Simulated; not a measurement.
**LaAl2Cl: one candidate of a structure search**

Where does this trial cell of LaAl2Cl go when cell and atoms are let free?

Program: an electronic-structure code. Level of theory: DFT PBE, scalar-relativistic, plane waves, PAW. These are calculated values, not measurements.

1 further run of the same task is left out (it didn't finish).

### Step 1. The system as given

It takes space group P6/mmm (No. 191, hexagonal). Conventional cell: a = 4.601 Å, b = 4.601 Å, c = 4.787 Å, α = 90.00°, β = 90.00°, γ = 120.00°. Around La (site symmetry 6/mmm) lie 2 Cl at 2.39 Å. Al (site symmetry -6m2) has 3 Al at 2.66 Å and 3 Cl at 2.66 Å as nearest neighbours. Around Cl (site symmetry 6/mmm) lie 2 La at 2.39 Å and 6 Al at 2.66 Å.

Structure file:

```xyz
4
Lattice="4.6012 0.0000 0.0000 -2.3006 3.9848 0.0000 0.0000 0.0000 4.7866" Properties=species:S:1:pos:R:3 pbc="T T T"
La    0.0000    0.0000    0.0000
Al    0.0000    2.6565    2.3933
Al    2.3006    1.3283    2.3933
Cl    0.0000    0.0000    2.3933
```

Recipe of the guess: random cell by space group and Wyckoff sites (P6/mmm, No. 191). Its size is a rough estimate.

### Step 2. The guess as it stands, on a coarse mesh

input.yaml

```yaml
crystal:
  lattice:
    - [4.60122185, 0.0, 0.0]
    - [-2.30061093, 3.98477501, 0.0]
    - [0.0, 0.0, 4.78660154]
  atoms:
    - { symbol: La, position: [0.0, 0.0, 0.0] }
    - { symbol: Al, position: [0.33333333, 0.66666667, 0.5] }
    - { symbol: Al, position: [0.66666667, 0.33333333, 0.5] }
    - { symbol: Cl, position: [0.0, 0.0, 0.5] }
basis:
  ecutwfc: 420
kpoints:
  mp_grid: { grid: [6, 6, 4] }
hamiltonian:
  xc: pbe
scf:
  occupations: { method: gaussian, width: 0.1 }
  lower_state_search: "off"
output:
  forces: true
  stress: true
  eigenvalues: true
```

The run is started by

```sh
$ dft run input.yaml --threads 1 --pin off --max-ram 2048MiB --backend cpu --events-out ev --progress --plain --runs-dir out
```

Output (excerpt; [...] marks lines left out):

```text
[...]
SCF converged after 7 iterations
Free energy (F): -8403.828878 eV
[...]
E sigma→0 (E₀):  -8403.822905 eV
Entropy (-TS):   -0.011947 eV (-2.987 meV/atom)
Fermi energy:    9.350956 eV
[...]
--- Forces (eV/Å), atoms counted from 1 ---
  atom   1  La     0.00000000    -0.00000000     0.00000000
  atom   2  Al    -0.00000000    -0.00000000     0.00000000
  atom   3  Al     0.00000000     0.00000000     0.00000000
  atom   4  Cl     0.00000000     0.00000000     0.00000000
[...]
--- Stress (GPa, compression-positive) ---
        7.576649       0.000000       0.000000
        0.000000       7.576649       0.000000
        0.000000       0.000000      40.288406
  P = ⅓ Tr σ = 18.4806 GPa (184.806 kbar)
--- Band table (eV; the first three rows and the last of 21) ---
  k-point 0: bands = ["-23.3332", "-9.5346", "-8.5627", "-6.9151", "-6.9151", "2.0626", "2.0626", "2.7337", "5.3419", "7.5837", "7.5837", "8.8740", "9.9207", "10.1547", "10.1547", "10.3569"]
[...]
```

It took 3 s on 1 thread of Arm Neoverse V1, shared host; peak memory 0.34 GiB.

The probe gives pressure 18.5 GPa, largest force 0.00 eV/Å, gap on this mesh none (metal). A guess like this is first relaxed loosely on the coarse mesh.

### Step 3. A loose first relaxation

Changes to input.yaml since step 2:

```diff
@@ -23 +23,6 @@
   eigenvalues: true
+relax:
+  adjacent_minimum: "off"
+  f_tol: 0.04
+  max_steps: 70
+  cell: { stress_tol: 0.4 }
```

The run is started by

```sh
$ dft run input.yaml --threads 1 --pin off --max-ram 2048MiB --backend cpu --events-out ev --progress --plain --runs-dir out
```

Output:

```text
Warning: RAYON_NUM_THREADS=1 ignored (pool sized by the plan → 1); use --threads N
Engine: dft, aarch64-unknown-linux-gnu
Pseudopotentials: kind: paw
Pseudopotential: La, paw, valence charge 11, recommended cutoff 420 eV (normal), La.paw
Pseudopotential: Al, paw, valence charge 3, recommended cutoff 420 eV (normal), Al.paw
Pseudopotential: Cl, paw, valence charge 7, recommended cutoff 420 eV (normal), Cl.paw
Functional definition: PBE
  parameter kappa = 0.804
  parameter beta = 0.06672455060314922
  exchange = pbe_x(kappa = kappa, mu = beta*pi^2/3)
  correlation = pbe_c(beta = beta)
Crystal: 4 atoms, lattice volume = 87.762 Å³
Basis set: ecut = 420 eV, 1725 PW (Γ), exchange–correlation on 64×64×64 points (8 copies of the dense FFT grid, shifted against one another)
Bands: 16, of which v1, the nominal top of the filled ones, is band 12 counted from 1 (11 counted from 0)
Symmetry: 24 space group operations
Space group: P6/mmm (ITA 191), of the structure as read, at distance tolerance 4.4e-5 Å
k-points: 21 of 144
Non-local potential: La, projectors of the file, l = 0: 3, l = 1: 2, l = 2: 2, l = 3: 3
Non-local potential: Al, projectors of the file, l = 0: 2, l = 1: 2, l = 2: 1
Non-local potential: Cl, projectors of the file, l = 0: 2, l = 1: 2, l = 2: 2
PAW form: soft (Blöchl's): semilocal exchange-correlation on the pseudo side does not see the compensation charge
PAW one-centre angular grid: La, 590 points (default); XC on 64 Gauss nodes
PAW one-centre angular grid: Al, 110 points (default); XC on 64 Gauss nodes
PAW one-centre angular grid: Cl, 110 points (default); XC on 64 Gauss nodes
Initial density: superposition of atomic densities (neutral atoms: chi_scale 0, normalization atom), corrected by the library's trained network
Initial wavefunctions: pseudopotential atomic-orbital guess
Functional: x = pbe(κ = 0.804, μ = 0.2195149727645171), c = pbe(β = 0.06672455060314922)
SCF iter   1: F=—  HF=-8403.839667 eV  |F-HF|=—  |Δ(HF+E_count)|=         —  Δρ=5.37e-3  dr2=3.42e-2  ethr=1.77e-3  ⟨swp⟩=5.2  Hψ=1831  notcnv=0
preconditioner: auto → Kerker (q_TF=auto, 2.198 Å⁻¹)  [metal: Δε(μ)=0.067 eV  Ē_g=9.271 eV  σ=0.100 eV  W_gap=0.36  n_scr=20 (ndim 8)  ℏωp=17.5 eV  f_vac=0.000  D(μ)=2.51/eV (n_scr^D=20)]
SCF iter   2: F=—  HF=-8403.831846 eV  |F-HF|=—  |Δ(HF+E_count)|=   7.82e-3  Δρ=3.08e-3  dr2=1.19e-2  ethr=1.42e-4  ⟨swp⟩=2.0  Hψ=586  notcnv=0
SCF iter   3: F=—  HF=-8403.828929 eV  |F-HF|=—  |Δ(HF+E_count)|=   2.92e-3  Δρ=4.88e-4  dr2=3.43e-4  ethr=4.96e-5  ⟨swp⟩=2.5  Hψ=583  notcnv=0
SCF iter   4: F=—  HF=-8403.828865 eV  |F-HF|=—  |Δ(HF+E_count)|=   6.38e-5  Δρ=1.70e-4  dr2=4.31e-5  ethr=1.43e-6  ⟨swp⟩=2.4  Hψ=524  notcnv=0
SCF iter   5: F=—  HF=-8403.828878 eV  |F-HF|=—  |Δ(HF+E_count)|=   1.31e-5  Δρ=4.53e-5  dr2=4.24e-6  ethr=1.80e-7  ⟨swp⟩=2.8  Hψ=585  notcnv=0
SCF iter   6: F=—  HF=-8403.828878 eV  |F-HF|=—  |Δ(HF+E_count)|=   2.22e-7  Δρ=1.13e-5  dr2=1.14e-7  ethr=1.77e-8  ⟨swp⟩=2.1  Hψ=444  notcnv=0
SCF iter   7: F=-8403.828878 eV  HF=-8403.828878 eV  |F-HF|=3.45e-9  |Δ(HF+E_count)|=  7.53e-10  Δρ=3.53e-6  dr2=1.52e-8  ethr=4.17e-10  ⟨swp⟩=6.3  Hψ=1611  notcnv=0
SCF 1 converged in 7 iterations: F = -8403.828878 eV  dr2 = 1.52e-8
relax step   1: F+E_penalty+E_count = -8403.82887811 eV  Δ(F+E_penalty+E_count) = +0.000e0 eV  max|allowed force component| = 1.249e-16 eV/Å  Δτ_max = 0.0000 Å  P = +18.481 GPa  Ω = 87.762 Å³  (7 SCF iters, dr2 threshold 1.00e-7 eV, accepted)
Crystal: 4 atoms, lattice volume = 93.813 Å³
Basis set: ecut = 420 eV, 1871 PW (Γ), exchange–correlation on 64×64×64 points (8 copies of the dense FFT grid, shifted against one another)
Initial density: handed on by an earlier stage of this run
Initial wavefunctions: those handed on with the density
iter 1 solved again at ethr=2.98e-4 eV; its pass at ethr=3.10e-3 eV (dr2=7.15e-2 eV) is discarded
SCF iter   1: F=—  HF=-8404.703687 eV  |F-HF|=—  |Δ(HF+E_count)|=         —  Δρ=5.31e-3  dr2=7.40e-2  ethr=2.98e-4  ⟨swp⟩=1.1  Hψ=2817  notcnv=0
preconditioner: auto → Kerker (q_TF=auto, 2.174 Å⁻¹)  [metal: Δε(μ)=0.039 eV  Ē_g=9.159 eV  σ=0.100 eV  W_gap=0.22  n_scr=20 (ndim 8)  ℏωp=16.9 eV  f_vac=0.000  D(μ)=2.17/eV (n_scr^D=20)]
SCF iter   2: F=—  HF=-8404.687126 eV  |F-HF|=—  |Δ(HF+E_count)|=   1.66e-2  Δρ=2.80e-3  dr2=1.75e-2  ethr=2.98e-4  ⟨swp⟩=3.0  Hψ=492  notcnv=0
SCF iter   3: F=—  HF=-8404.682321 eV  |F-HF|=—  |Δ(HF+E_count)|=   4.80e-3  Δρ=6.28e-4  dr2=4.81e-4  ethr=7.29e-5  ⟨swp⟩=3.2  Hψ=622  notcnv=0
SCF iter   4: F=—  HF=-8404.682169 eV  |F-HF|=—  |Δ(HF+E_count)|=   1.53e-4  Δρ=1.42e-4  dr2=2.88e-5  ethr=2.00e-6  ⟨swp⟩=2.8  Hψ=627  notcnv=0
SCF iter   5: F=—  HF=-8404.682037 eV  |F-HF|=—  |Δ(HF+E_count)|=   1.32e-4  Δρ=3.84e-5  dr2=2.21e-6  ethr=1.20e-7  ⟨swp⟩=2.9  Hψ=582  notcnv=0
SCF iter   6: F=-8404.682037 eV  HF=-8404.682037 eV  |F-HF|=1.18e-7  |Δ(HF+E_count)|=   4.51e-8  Δρ=1.02e-5  dr2=2.73e-7  ethr=1.67e-9  ⟨swp⟩=7.8  Hψ=1808  notcnv=0
the search or the solves at the SCF's close seem to have found levels that the self-consistency loop had missed (the run counts 1). By its estimate they hold under 1e-12 electrons; where the run keeps them, the occupations were computed again with them
SCF 2 converged in 6 iterations: F = -8404.682037 eV  dr2 = 2.73e-7
relax step   2: F+E_penalty+E_count = -8404.68203706 eV  Δ(F+E_penalty+E_count) = -8.532e-1 eV  max|allowed force component| = 1.203e-16 eV/Å  Δτ_max = 0.0000 Å  P = +9.902 GPa  Ω = 93.813 Å³  energy of the carried Pulay correction = -9.371e-4 eV  (6 SCF iters, dr2 threshold 4.00e-7 eV, accepted)
Crystal: 4 atoms, lattice volume = 103.016 Å³
Basis set: ecut = 420 eV, 2003 PW (Γ), exchange–correlation on 64×64×64 points (8 copies of the dense FFT grid, shifted against one another)
iter 1 solved again at ethr=4.19e-4 eV; its pass at ethr=3.10e-3 eV (dr2=1.01e-1 eV) is discarded
SCF iter   1: F=—  HF=-8405.123473 eV  |F-HF|=—  |Δ(HF+E_count)|=         —  Δρ=5.29e-3  dr2=1.04e-1  ethr=4.19e-4  ⟨swp⟩=1.3  Hψ=2955  notcnv=0
preconditioner: auto → Kerker (q_TF=auto, 2.140 Å⁻¹)  [metal: Δε(μ)=0.022 eV  Ē_g=5.498 eV  σ=0.100 eV  W_gap=0.12  n_scr=20 (ndim 8)  ℏωp=13.7 eV  f_vac=0.000  D(μ)=2.74/eV (n_scr^D=20)]
SCF iter   2: F=—  HF=-8405.103462 eV  |F-HF|=—  |Δ(HF+E_count)|=   2.00e-2  Δρ=2.61e-3  dr2=1.98e-2  ethr=4.19e-4  ⟨swp⟩=3.6  Hψ=567  notcnv=0
SCF iter   3: F=—  HF=-8405.098531 eV  |F-HF|=—  |Δ(HF+E_count)|=   4.93e-3  Δρ=8.03e-4  dr2=1.33e-3  ethr=8.25e-5  ⟨swp⟩=2.4  Hψ=476  notcnv=0
SCF iter   4: F=—  HF=-8405.098201 eV  |F-HF|=—  |Δ(HF+E_count)|=   3.30e-4  Δρ=1.94e-4  dr2=2.93e-5  ethr=5.54e-6  ⟨swp⟩=2.2  Hψ=553  notcnv=0
SCF iter   5: F=—  HF=-8405.097952 eV  |F-HF|=—  |Δ(HF+E_count)|=   2.49e-4  Δρ=4.39e-5  dr2=2.24e-6  ethr=1.22e-7  ⟨swp⟩=2.2  Hψ=585  notcnv=0
SCF iter   6: F=-8405.097952 eV  HF=-8405.097952 eV  |F-HF|=2.58e-8  |Δ(HF+E_count)|=   5.51e-8  Δρ=1.23e-5  dr2=1.55e-7  ethr=1.67e-9  ⟨swp⟩=9.1  Hψ=2102  notcnv=0
SCF 3 converged in 6 iterations: F = -8405.097952 eV  dr2 = 1.55e-7
relax step   3: F+E_penalty+E_count = -8405.09795216 eV  Δ(F+E_penalty+E_count) = -4.159e-1 eV  max|allowed force component| = 7.401e-17 eV/Å  Δτ_max = 0.0000 Å  P = +2.788 GPa  Ω = 103.016 Å³  energy of the carried Pulay correction = -2.215e-3 eV  (6 SCF iters, dr2 threshold 4.00e-7 eV, accepted)
Crystal: 4 atoms, lattice volume = 106.973 Å³
Basis set: ecut = 420 eV, 2021 PW (Γ), exchange–correlation on 64×64×64 points (8 copies of the dense FFT grid, shifted against one another)
iter 1 solved again at ethr=6.65e-5 eV; its pass at ethr=3.10e-3 eV (dr2=1.60e-2 eV) is discarded
SCF iter   1: F=—  HF=-8405.154607 eV  |F-HF|=—  |Δ(HF+E_count)|=         —  Δρ=2.06e-3  dr2=1.64e-2  ethr=6.65e-5  ⟨swp⟩=2.1  Hψ=2998  notcnv=0
preconditioner: auto → Resta (q_TF=auto, 2.127 Å⁻¹)  ε∞=7.6  [insulator: Δε(μ)=0.107 eV  Ē_g=5.230 eV  σ=0.100 eV  W_gap=0.55  n_scr=20 (ndim 8)  ℏωp=13.4 eV  f_vac=0.000  D(μ)=2.26/eV (n_scr^D=20)  ε∞_Penn≈7.6]
SCF iter   2: F=—  HF=-8405.151058 eV  |F-HF|=—  |Δ(HF+E_count)|=   3.55e-3  Δρ=9.38e-4  dr2=1.42e-3  ethr=6.65e-5  ⟨swp⟩=2.4  Hψ=548  notcnv=0
SCF iter   3: F=—  HF=-8405.150682 eV  |F-HF|=—  |Δ(HF+E_count)|=   3.76e-4  Δρ=3.59e-4  dr2=1.67e-4  ethr=5.92e-6  ⟨swp⟩=2.4  Hψ=550  notcnv=0
SCF iter   4: F=—  HF=-8405.150368 eV  |F-HF|=—  |Δ(HF+E_count)|=   3.14e-4  Δρ=8.50e-5  dr2=7.82e-6  ethr=6.95e-7  ⟨swp⟩=2.7  Hψ=560  notcnv=0
SCF iter   5: F=—  HF=-8405.150369 eV  |F-HF|=—  |Δ(HF+E_count)|=   5.70e-7  Δρ=1.86e-5  dr2=5.35e-7  ethr=3.26e-8  ⟨swp⟩=2.2  Hψ=545  notcnv=0
SCF iter   6: F=-8405.150369 eV  HF=-8405.150369 eV  |F-HF|=6.29e-9  |Δ(HF+E_count)|=   1.13e-8  Δρ=4.00e-6  dr2=3.47e-8  ethr=1.67e-9  ⟨swp⟩=7.6  Hψ=1773  notcnv=0
SCF 4 converged in 6 iterations: F = -8405.150369 eV  dr2 = 3.47e-8
relax step   4: F+E_penalty+E_count = -8405.15036876 eV  Δ(F+E_penalty+E_count) = -5.242e-2 eV  max|allowed force component| = 1.434e-16 eV/Å  Δτ_max = 0.0000 Å  P = +0.611 GPa  Ω = 106.973 Å³  energy of the carried Pulay correction = -2.731e-3 eV  (6 SCF iters, dr2 threshold 4.00e-7 eV, accepted)
Crystal: 4 atoms, lattice volume = 107.913 Å³
Basis set: ecut = 420 eV, 2071 PW (Γ), exchange–correlation on 64×64×64 points (8 copies of the dense FFT grid, shifted against one another)
iter 1 solved again at ethr=4.75e-6 eV; its pass at ethr=3.10e-3 eV (dr2=1.14e-3 eV) is discarded
SCF iter   1: F=—  HF=-8405.154904 eV  |F-HF|=—  |Δ(HF+E_count)|=         —  Δρ=6.71e-4  dr2=1.47e-3  ethr=4.75e-6  ⟨swp⟩=2.6  Hψ=3018  notcnv=0
preconditioner: auto → Kerker (q_TF=auto, 2.124 Å⁻¹)  [metal: Δε(μ)=0.096 eV  Ē_g=5.132 eV  σ=0.100 eV  W_gap=0.43  n_scr=20 (ndim 8)  ℏωp=13.4 eV  f_vac=0.000  D(μ)=1.77/eV (n_scr^D=8)]
SCF iter   2: F=—  HF=-8405.154615 eV  |F-HF|=—  |Δ(HF+E_count)|=   2.90e-4  Δρ=3.56e-4  dr2=3.10e-4  ethr=4.75e-6  ⟨swp⟩=2.2  Hψ=431  notcnv=0
SCF iter   3: F=—  HF=-8405.154272 eV  |F-HF|=—  |Δ(HF+E_count)|=   3.43e-4  Δρ=9.29e-5  dr2=1.76e-5  ethr=1.29e-6  ⟨swp⟩=2.7  Hψ=566  notcnv=0
SCF iter   4: F=—  HF=-8405.154268 eV  |F-HF|=—  |Δ(HF+E_count)|=   4.35e-6  Δρ=2.78e-5  dr2=1.11e-6  ethr=7.33e-8  ⟨swp⟩=2.6  Hψ=586  notcnv=0
SCF iter   5: F=-8405.154268 eV  HF=-8405.154268 eV  |F-HF|=1.45e-7  |Δ(HF+E_count)|=   5.21e-9  Δρ=7.19e-6  dr2=2.08e-7  ethr=1.67e-9  ⟨swp⟩=8.0  Hψ=2000  notcnv=0
SCF 5 converged in 5 iterations: F = -8405.154268 eV  dr2 = 2.08e-7
relax step   5: F+E_penalty+E_count = -8405.15426758 eV  Δ(F+E_penalty+E_count) = -3.899e-3 eV  max|allowed force component| = 1.041e-16 eV/Å  Δτ_max = 0.0000 Å  P = +0.046 GPa  Ω = 107.913 Å³  energy of the carried Pulay correction = -2.859e-3 eV  (5 SCF iters, dr2 threshold 4.00e-7 eV, accepted)
Basis set: ecut = 420 eV, 2071 PW (Γ), exchange–correlation on 72×72×80 points (8 copies of the dense FFT grid, shifted against one another)
Initial wavefunctions: pseudopotential atomic-orbital guess (no wavefunctions were taken with the density)
iter 1 solved again at ethr=9.77e-8 eV; its pass at ethr=3.10e-3 eV (dr2=2.35e-5 eV) is discarded
SCF iter   1: F=—  HF=-8405.164771 eV  |F-HF|=—  |Δ(HF+E_count)|=         —  Δρ=2.48e-4  dr2=1.16e-5  ethr=9.77e-8  ⟨swp⟩=4.1  Hψ=2936  notcnv=0
preconditioner: auto → Kerker (q_TF=auto, 2.124 Å⁻¹)  [metal: Δε(μ)=0.066 eV  Ē_g=5.108 eV  σ=0.100 eV  W_gap=0.33  n_scr=20 (ndim 8)  ℏωp=13.4 eV  f_vac=0.000  D(μ)=1.70/eV (n_scr^D=8)]
SCF iter   2: F=—  HF=-8405.164817 eV  |F-HF|=—  |Δ(HF+E_count)|=   4.64e-5  Δρ=1.33e-4  dr2=3.32e-6  ethr=4.85e-8  ⟨swp⟩=2.8  Hψ=538  notcnv=0
SCF iter   3: F=—  HF=-8405.164848 eV  |F-HF|=—  |Δ(HF+E_count)|=   3.07e-5  Δρ=4.03e-6  dr2=7.37e-9  ethr=1.38e-8  ⟨swp⟩=2.0  Hψ=563  notcnv=0
SCF iter   4: F=—  HF=-8405.164847 eV  |F-HF|=—  |Δ(HF+E_count)|=   1.09e-6  Δρ=7.89e-7  dr2=9.37e-10  ethr=1.07e-11  ⟨swp⟩=5.8  Hψ=1622  notcnv=0
SCF iter   5: F=-8405.164847 eV  HF=-8405.164847 eV  |F-HF|=3.82e-11  |Δ(HF+E_count)|=  1.67e-10  Δρ=2.48e-7  dr2=1.54e-10  ethr=3.91e-12  ⟨swp⟩=3.0  Hψ=1177  notcnv=0
SCF 6 converged in 5 iterations: F = -8405.164847 eV  dr2 = 1.54e-10
relax step   6: F+E_penalty+E_count = -8405.16484703 eV  Δ(F+E_penalty+E_count) = -1.058e-2 eV  max|allowed force component| = 1.480e-16 eV/Å  Δτ_max = 0.0000 Å  P = +0.172 GPa  Ω = 107.913 Å³  stress off target by 1.91e-1 GPa  SCF on the basis re-selected at this cell (its energy is not comparable with the rows above)  (5 SCF iters)
basis re-selected at this cell: Δ(F+E_penalty+E_count) = -1.058e-2 eV, ΔP = +0.126 GPa vs the last step (what re-selecting the basis moved, of the pressure what is left beyond the Pulay correction that the steps carried, after the strain that the cell walked since its last selection, with what the two solves' SCF thresholds leave and, on support functions, any second-order correction that the steps lacked; it is no measure of the basis error at this ecutwfc). The dense FFT grid was sized anew with the basis: this SCF ran on 36×36×40 points, the steps before it on 32×32×32, so part of this shift can come from that change (see relax.cell in the input reference). This SCF's stress stands 1.91e-1 GPa from its target on what of the cell is left free (relax.cell.stress_tol is 4.00e-1 GPa) and its largest allowed force component is 1.48e-16 eV/Å (relax.f_tol is 4.00e-2 eV/Å): within both
SCF converged after 5 iterations
Free energy (F): -8405.164847 eV
Harris-Foulkes:  -8405.164847 eV  (|F-HF|=3.82e-11)
Internal energy: -8405.156344 eV  (E = F + TS)
E sigma→0 (E₀):  -8405.160595 eV
Entropy (-TS):   -0.008503 eV (-2.126 meV/atom)
Fermi energy:    7.316900 eV
--- Per-component energies (eV) ---
  E_band       = -91.169580
  E_kinetic    = 393.789128
  E_local      = -799.122266  (includes V_loc(G=0)·N_el)
  E_nonlocal   = 147.233811
  E_hartree    = 279.432042
  E_xc         = -322.641151
  E_vxc        = -323.228755  (∫ρ·V_xc dr)
  E_paw        = -7011.060344  (= ΣΔE_a)
  E_vpaw       = -68.705804  (= ΣTr[D̂ρ^β])
  E_aug_tail   = 0.000087  (compensation charges beyond the density's cutoff)
  E_ewald      = -1092.787650
  E_smearing   = -0.008503  (= −TS)
  E_closure    = 0.000000  (closes the sum)
  Σ components = -8405.164847   (vs F -8405.164847, Δ=0.00e0)
--- Forces (eV/Å), atoms counted from 1 ---
  atom   1  La     0.00000000     0.00000000     0.00000000
  atom   2  Al    -0.00000000    -0.00000000    -0.00000000
  atom   3  Al    -0.00000000     0.00000000     0.00000000
  atom   4  Cl     0.00000000     0.00000000     0.00000000
  max |Σ_I F_I| component: 5.55e-17 eV/Å
--- Stress (GPa, compression-positive) ---
        0.190506       0.000000      -0.000000
       -0.000000       0.190506      -0.000000
       -0.000000      -0.000000       0.133541
  P = ⅓ Tr σ = 0.1715 GPa (1.715 kbar)
--- Band table (eV; the first three rows and the last of 21) ---
  k-point 0: bands = ["-26.2988", "-10.8311", "-10.4042", "-9.8626", "-9.8626", "0.6668", "0.6668", "1.0972", "1.8303", "5.9995", "5.9995", "6.7331", "7.3155", "7.5074", "8.3049", "8.3049"]
  k-point 1: bands = ["-26.2966", "-11.6503", "-9.8585", "-9.8585", "-9.2938", "0.5713", "0.5713", "0.8267", "1.2421", "5.3353", "6.1469", "6.1469", "7.6942", "8.3438", "8.3438", "8.3827"]
  k-point 2: bands = ["-26.2943", "-12.0125", "-9.8543", "-9.8543", "-8.5962", "-0.0583", "0.4806", "0.4806", "1.3888", "4.6466", "6.3352", "6.3352", "8.0629", "8.2668", "8.2788", "8.2788"]
  k-point 20: bands = ["-26.2892", "-11.9494", "-9.9188", "-9.9188", "-8.5592", "-0.7716", "-0.7716", "0.0988", "5.1544", "5.1544", "6.3373", "6.3373", "6.5578", "8.3064", "8.3064", "8.3183"]
--- Relaxed structure (5 steps of the walk, 5 accepted, 1 SCFs on fresh bases) ---
  F+E_penalty+E_count = -8405.16484703 eV   max|allowed force component| = 1.480e-16 eV/Å   (the final SCF, on the basis selected at the relaxed cell)
  cell:  # Å, volume = 107.9131 Å³
    - [4.806887007139663, 3.0157831780541012e-9, 0.0]
    - [-2.4034435061815764, 4.162886259796407, 0.0]
    - [0.0, 0.0, 5.392815916477219]
  atoms:
    - { symbol: La, position: [-4.772891988368242e-34, -9.389539259575678e-35, 0.0] }
    - { symbol: Al, position: [0.3333333333333333, 0.6666666666666665, 0.49999999999999994] }
    - { symbol: Al, position: [0.6666666666666666, 0.3333333333333332, 0.49999999999999994] }
    - { symbol: Cl, position: [2.810372481234694e-35, -1.1906842056015084e-34, 0.49999999999999994] }
```

Run time: 19 s. Hardware: 1 thread of Arm Neoverse V1, shared host; peak memory 0.38 GiB.

Relaxation path:

```
step  energy from step 1 (eV/cell)  largest force component (eV/Å)  pressure (GPa)  volume (Å³)
   1                        0.0000                          0.0000           18.48        87.76
   2                       -0.8532                          0.0000            9.90        93.81
   3                       -1.2691                          0.0000            2.79       103.02
   4                       -1.3215                          0.0000            0.61       106.97
   5                       -1.3254                          0.0000            0.05       107.91
   6                       -1.3360                          0.0000            0.17       107.91
```

Step 1 is the start. Step 6 repeats the geometry before it on a plane-wave basis chosen anew for that cell, so its energy need not be comparable with the rows above.

|  | before | after | change |
| --- | --- | --- | --- |
| a (Å) | 4.601 | 4.807 | +4.5 % |
| b (Å) | 4.601 | 4.807 | +4.5 % |
| c (Å) | 4.787 | 5.393 | +12.7 % |
| volume (Å³/atom) | 21.94 | 26.98 | +23.0 % |
| shortest distance (Å) | 2.393 | 2.696 | +12.7 % |
| space group (0.01 Å) | P6/mmm | P6/mmm | same |

Forces and stress were held to the start's 24 operations: a distortion of lower symmetry was not tested.

(Part 1 of 2 ends here.)
